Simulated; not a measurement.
# Sr: a listed cell, distorted in several ways

Aim: see how energy, forces, stress and gap of Sr answer to random distortions, further strains and shifts. Nothing is relaxed unless a step says so.

Program: an electronic-structure code. Level of theory: DFT PBEsol, scalar-relativistic, plane waves, PAW. These are calculated values, not measurements.

## (1) Starting point

The structure is hexagonal, space group P6_3/mmc (No. 194). The conventional cell has a = 4.301 Å, b = 4.301 Å, c = 14.185 Å, α = 90.00°, β = 90.00°, γ = 120.00°. Sr (site symmetry -3m) has 12 Sr at 4.30 to 4.33 Å as nearest neighbours. Sr (site symmetry -6m2) has 12 Sr at 4.30 to 4.33 Å as nearest neighbours.

Coordinates:

```
Sr
1.0
     4.30120    0.00000    0.00000
    -2.15060    3.72495    0.00000
     0.00000    0.00000   14.18482
Sr
4
Cartesian
  0.0000 0.0000 0.0000
  0.0000 2.4833 3.5462
  0.0000 0.0000 7.0924
  2.1506 1.2417 10.6386
```

The structure comes from the Materials Project (structure only).

## (2) Random moves and strain, cell strained

What differs from the listed cell: strain xx, yy, zz, yz, xz, xy = -1.6, -2.0, -1.0, +0.1, -0.2, +0.0 %; atoms moved by 0.06 Å root mean square, at most 0.09 Å.

input.yaml reads:

```yaml
crystal:
  lattice:
    - [4.2320405843, 0.0007312047, -0.0094196366]
    - [-2.1153870504, 3.6509067315, 0.0086210178]
    - [-0.031064765, 0.0148940654, 14.0368764737]
  atoms:
    - { symbol: Sr, position: [-0.0106842378, -0.0138310511, -0.0046429902] }
    - { symbol: Sr, position: [0.3365197625, 0.6732627284, 0.2503405047] }
    - { symbol: Sr, position: [-0.0002434961, 0.0026470141, 0.4991300562] }
    - { symbol: Sr, position: [0.6744102963, 0.3379213087, 0.7551717243] }
basis:
  ecutwfc: 420
kpoints:
  mp_grid: { grid: [10, 10, 4] }
hamiltonian:
  xc: pbesol
scf:
  occupations: { method: gaussian, width: 0.1 }
output:
  forces: true
  stress: true
  eigenvalues: true
```

Command:

```
dft run input.yaml --threads 1 --pin off --max-ram 1331MiB --backend cpu --events-out ev --progress --plain --runs-dir out
```

## (3) A change within a subgroup

input.yaml reads:

```yaml
crystal:
  lattice:
    - [4.4338100613, 0.0, 0.0]
    - [-2.2169050307, 3.8397921486, 0.0]
    - [0.0, 0.0, 13.7710528684]
  atoms:
    - { symbol: Sr, position: [0.0, 0.0, 0.0105746816] }
    - { symbol: Sr, position: [0.33333333, 0.66666667, 0.2394253184] }
    - { symbol: Sr, position: [0.0, 0.0, 0.5105746816] }
    - { symbol: Sr, position: [0.66666667, 0.33333333, 0.7394253184] }
basis:
  ecutwfc: 420
kpoints:
  mp_grid: { grid: [12, 12, 4] }
hamiltonian:
  xc: pbesol
scf:
  occupations: { method: gaussian, width: 0.1 }
output:
  forces: true
  stress: true
  eigenvalues: true
```

## (4) A change within a subgroup

input.yaml reads:

```yaml
crystal:
  lattice:
    - [4.4074006691, 0.0, -0.0860240789]
    - [-2.2037003346, 3.8180384296, 0.0430120394]
    - [-0.2836964838, 0.0, 14.8919376759]
  atoms:
    - { symbol: Sr, position: [0.0166531974, -0.0232865812, -0.0177006268] }
    - { symbol: Sr, position: [0.3209282963, 0.6418566027, 0.25] }
    - { symbol: Sr, position: [-0.0399397787, -0.0232865812, 0.5177006268] }
    - { symbol: Sr, position: [0.7023582849, 0.4047165598, 0.75] }
basis:
  ecutwfc: 420
kpoints:
  mp_grid: { grid: [10, 10, 4] }
hamiltonian:
  xc: pbesol
scf:
  occupations: { method: gaussian, width: 0.1 }
output:
  forces: true
  stress: true
  eigenvalues: true
```

## (5) A distortion of lower symmetry

input.yaml reads:

```yaml
crystal:
  lattice:
    - [4.245933473, -0.0127745757, -0.1720481577]
    - [-2.1340298437, 3.6706969533, 0.1720332178]
    - [-0.5673929676, 0.3275275905, 14.0690760246]
  atoms:
    - { symbol: Sr, position: [0.0188134099, 0.0188134099, 0.0] }
    - { symbol: Sr, position: [0.330414002, 0.6547944555, 0.2528655835] }
    - { symbol: Sr, position: [-0.0040218674, -0.0040218674, 0.5] }
    - { symbol: Sr, position: [0.6547944555, 0.330414002, 0.7471344165] }
basis:
  ecutwfc: 420
kpoints:
  mp_grid: { grid: [10, 10, 4] }
hamiltonian:
  xc: pbesol
scf:
  occupations: { method: gaussian, width: 0.1 }
output:
  forces: true
  stress: true
  eigenvalues: true
  populations: true
```

What does the calculation give? Wanted: for each run, case; energy; pressure; largest force.

As calculated:

```
step                                    case  energy (meV/atom)  pressure (GPa)  largest force (eV/Å)  gap on the mesh (eV)
   2  random moves and strain, cell strained               +0.0            -0.4                  0.16                  0.00
   3              a change within a subgroup             +52.4*            -1.0                  0.38                  0.00
   4              a change within a subgroup              +80.6            -1.5                  0.26                  0.00
   5          a distortion of lower symmetry            timeout
```

Energies are counted from step 2, with the smearing taken to zero; a star marks another k mesh, which can shift energies by itself, so starred rows don't rank against the others. A gap of 0.00 means none on the mesh at this level.

What this shows: Among the distorted cells of the listed formula and level the largest force, 0.38 eV/Å, comes in step 3, shared by 4 atoms. The distorted cells of the listed formula and level show no gap on the mesh.

Run times: 4 timed runs behind this (inputs of 4 atoms; 1 unconverged or failed) lasted 38 s to 1.8 min of wall time each, on one thread (processor not recorded). The program was a development build.
